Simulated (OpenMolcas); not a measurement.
**A workflow on B**

Aim: a series of 9 runs (ROHF/cc-pVTZ, CASSCF(3,4)/cc-pVTZ, CASPT2(3,4)/cc-pVTZ, CASPT2[IPEA 0](3,4)/cc-pVTZ, SC-NEVPT2(3,4)/cc-pVTZ, PC-NEVPT2(3,4)/cc-pVTZ, MC-PDFT[tPBE](3,4)/cc-pVTZ, MC-PDFT[ftPBE](3,4)/cc-pVTZ, and more) of B. 

Program for the calculation: OpenMolcas 26.06.

52 further runs of the same task are left out: 52 set aside as unsound or not needed.

## 1. The energy at ROHF/cc-pVTZ (run 1)

Contents of coord.xyz:

```xyz
1

B      0.000000     0.000000     0.000000
```

Contents of step1.inp:

```
>>> EXPORT MOLCAS_PRINT=2
&GATEWAY
BasLib = $CurrDir
Coord = coord.xyz
Basis = cc-pVTZ
Group = NoSym
&SEWARD
&SCF
UHF
Spin = 2
PrOrbitals = 0
&RASSCF
FileOrb = $Project.UnaOrb
Spin = 2
Nactel = 1 0 0
Inactive = 2
Ras2 = 1
OutOrbitals = Canonical
OrbListing = Few
```

The basis set cc-pVTZ is read from a file made from the Basis Set Exchange's data (not shown).

On the command line:

```bash
export MOLCAS_MEM=1860
pymolcas step1.inp > step1.log
```

Log:

```text
--- Start Module: gateway ---
[...]
--- Stop Module: gateway /rc=_RC_ALL_IS_WELL_ ---
[...]
      Basis functions           30
[...]
--- Start Module: scf ---
[...]
       Convergence after   8 Iterations
[...]
::    Total SCF energy                                -24.5320678037
[...]
      Total spin, S                                     0.5051781335
[...]
--- Stop Module: scf /rc=_RC_ALL_IS_WELL_ ---
--- Start Module: rasscf ---
[...]
      Number of active orbitals                  1
[...]
      Spin quantum number                      0.5
[...]
      Active orbitals                            1
[...]
      Number of CSFs                             1
[...]
      Number of root(s) required                 1
[...]
      Convergence after  7 iterations
[...]
      printout of CI-coefficients larger than  0.05 for root  1
      energy=     -24.528147
      conf/sym  1     Coeff  Weight
             1  u   1.00000 1.00000
      Natural orbitals and occupation numbers for root  1
      sym 1:   1.000000
      ************************************************************************************************************************
      *                                                    Final results                                                     *
[...]
::    RASSCF root number  1 Total energy:    -24.52814657
[...]
      Total electronic charge=    5.000000
      Total            charge=   -0.000000
[...]
      Dipole Moment (debye):
      Origin of the operator (angstrom)=    0.0000    0.0000    0.0000
                   X= -1.0103E-31               Y=  5.7994E-18               Z=  8.1102E-17           Total=  8.1309E-17
      Quadrupole Moment (debye*angstrom):
[...]
--- Stop Module: rasscf /rc=_RC_ALL_IS_WELL_ ---
[...]
```

Wall time 1.8 s (1 thread of Intel Xeon 6975P-C (Granite Rapids), shared host); peak memory 0.37 GiB.

## 2. The B atom: the energy at CASSCF(3,4)/cc-pVTZ (run 2)

coord.xyz is that of step 1.

Contents of step2.input:

```
&GATEWAY
 BasLib=$CurrDir
 Coord=coord.xyz
 Basis=cc-pVTZ
 Group=NoSym

&SEWARD

&RASSCF
 FileOrb=$CurrDir/step1.RasOrb
 Spin=2
 Nactel=3 0 0
 Inactive=1
 Ras2=4
 OrbListing=Few
 OrbAppear=Compact
```

The basis set cc-pVTZ is read from a file made from the Basis Set Exchange's data (not shown).

Run the same way, it converges to -24.56255 Eh (log not shown).

Runs 3 to 5 aren't shown in full; the table further down has their settings and results.

## 3. The B atom: a single-point energy at PC-NEVPT2(3,4)/cc-pVTZ (run 6)

coord.xyz is that of step 2.

Contents of step6.input:

```
* B NEVPT2

&GATEWAY
  BASLIB = $CurrDir
  COORD = coord.xyz
  BASIS = cc-pVTZ
  GROUP = NoSym

&SEWARD

&RASSCF
  FILEORB = $CurrDir/step2.RasOrb
  SPIN = 2
  NACTEL = 3 0 0
  INACTIVE = 1
  RAS2 = 4
  ORBLISTING = Few
  ORBAPPEAR = Compact

&CASPT2
  PC-NEVPT2
  FROZEN = 1
```

The basis set cc-pVTZ is read from a file made from the Basis Set Exchange's data (not shown).

On the command line:

```bash
export MOLCAS_MEM=1860
pymolcas step6.input > step6.log
```

Log:

```text
--- Start Module: gateway ---
[...]
--- Stop Module: gateway /rc=_RC_ALL_IS_WELL_ ---
[...]
      Basis functions           30
[...]
--- Start Module: rasscf ---
[...]
      Number of active orbitals                  4
[...]
      Spin quantum number                      0.5
[...]
      Active orbitals                            4
[...]
      Number of CSFs                            20
[...]
      Number of root(s) required                 1
[...]
      Convergence after  4 iterations
[...]
      printout of CI-coefficients larger than  0.05 for root  1
      energy=     -24.562551
      conf/sym  1111     Coeff  Weight
             1  2u00  -0.97207 0.94492
            15  0u20  -0.16595 0.02754
            18  0u02  -0.16595 0.02754
      Natural orbitals and occupation numbers for root  1
      sym 1:   1.889842   1.000000   0.055079   0.055079
      ************************************************************************************************************************
      *                                                    Final results                                                     *
[...]
::    RASSCF root number  1 Total energy:    -24.56255130
[...]
      Total electronic charge=    5.000000
      Total            charge=   -0.000000
[...]
      Dipole Moment (debye):
      Origin of the operator (angstrom)=    0.0000    0.0000    0.0000
                   X=  1.5367E-14               Y=  6.2329E-15               Z= -2.0615E-15           Total=  1.6710E-14
      Quadrupole Moment (debye*angstrom):
[...]
--- Stop Module: rasscf /rc=_RC_ALL_IS_WELL_ ---
--- Start Module: caspt2 ---
[...]
      E2 (Variational):          -0.0273679678
[...]
      E2 (Variational):          -0.0272796472
      Total energy:             -24.5898309458
[...]
      Reference weight:           0.98472
[...]
::    PC-NEVPT2 Root  1     Total energy:    -24.58991927
[...]
```

Wall time 1.2 s (1 thread of Intel Xeon 6975P-C (Granite Rapids), shared host); peak memory 0.37 GiB.

Runs 7 to 8 aren't shown in full; the table further down has their settings and results.

## 4. The B atom: the energy at MRCI(3,4)/cc-pVTZ (run 9)

coord.xyz is that of step 3.

Contents of step9.inp:

```
&GATEWAY
 BasLib=$CurrDir
 Coord=coord.xyz
 Basis=cc-pVTZ
 Group=NoSym

&SEWARD

&RASSCF
 FileOrb=$CurrDir/step2.RasOrb
 Spin=2
 Nactel=3 0 0
 Inactive=1
 Ras2=4
 OrbListing=Few
 OrbAppear=Compact

&MOTRA
 LumOrb
 Frozen=1

&GUGA
 Electrons=3
 Spin=2
 Inactive=0
 Active=4
 CIAll=1

&MRCI
 SDCI
```

The basis set cc-pVTZ is read from a file made from the Basis Set Exchange's data (not shown).

Run the same way, it converges to -24.59845 Eh (log not shown).

## 5. Overview of the runs

```
run                        level   active rule  inactive  energy (Eh)  dipole moment (D) of the reference  wall time
  1                 ROHF/cc-pVTZ             –         –   -24.528147                                0.00      1.8 s
  2          CASSCF(3,4)/cc-pVTZ  full valence         1   -24.562551                                0.00      1.5 s
  3          CASPT2(3,4)/cc-pVTZ  full valence         1   -24.589657                                0.00      1.5 s
  4  CASPT2[IPEA 0](3,4)/cc-pVTZ  full valence         1   -24.593699                                0.00      1.4 s
  5       SC-NEVPT2(3,4)/cc-pVTZ  full valence         1   -24.589831                                0.00      1.2 s
  6       PC-NEVPT2(3,4)/cc-pVTZ  full valence         1   -24.589919                                0.00      1.2 s
  7   MC-PDFT[tPBE](3,4)/cc-pVTZ  full valence         1   -24.612223                                0.00      1.4 s
  8  MC-PDFT[ftPBE](3,4)/cc-pVTZ  full valence         1   -24.622223                                0.00      1.4 s
  9            MRCI(3,4)/cc-pVTZ  full valence         1   -24.598450                                0.00      1.4 s
```

## 6. What came out

| quantity | value |
| --- | --- |
| B atom, run 9: total energy | -24.59845 Eh |
| B atom, run 9: dipole moment (CASSCF density) | 0.00 D |

**Reading.** Below the ROHF energy at the same shape and in the same basis (cc-pVTZ): CASSCF(3,4) -34.4 mEh; CASPT2(3,4) -61.5 mEh; CASPT2[IPEA 0](3,4) -65.6 mEh; SC-NEVPT2(3,4) -61.7 mEh; PC-NEVPT2(3,4) -61.8 mEh; MRCI(3,4) -70.3 mEh. Active-space methods hold only the correlation inside their space unless a perturbation or CI step follows. All runs together took 13 s, the longest 1.8 s.
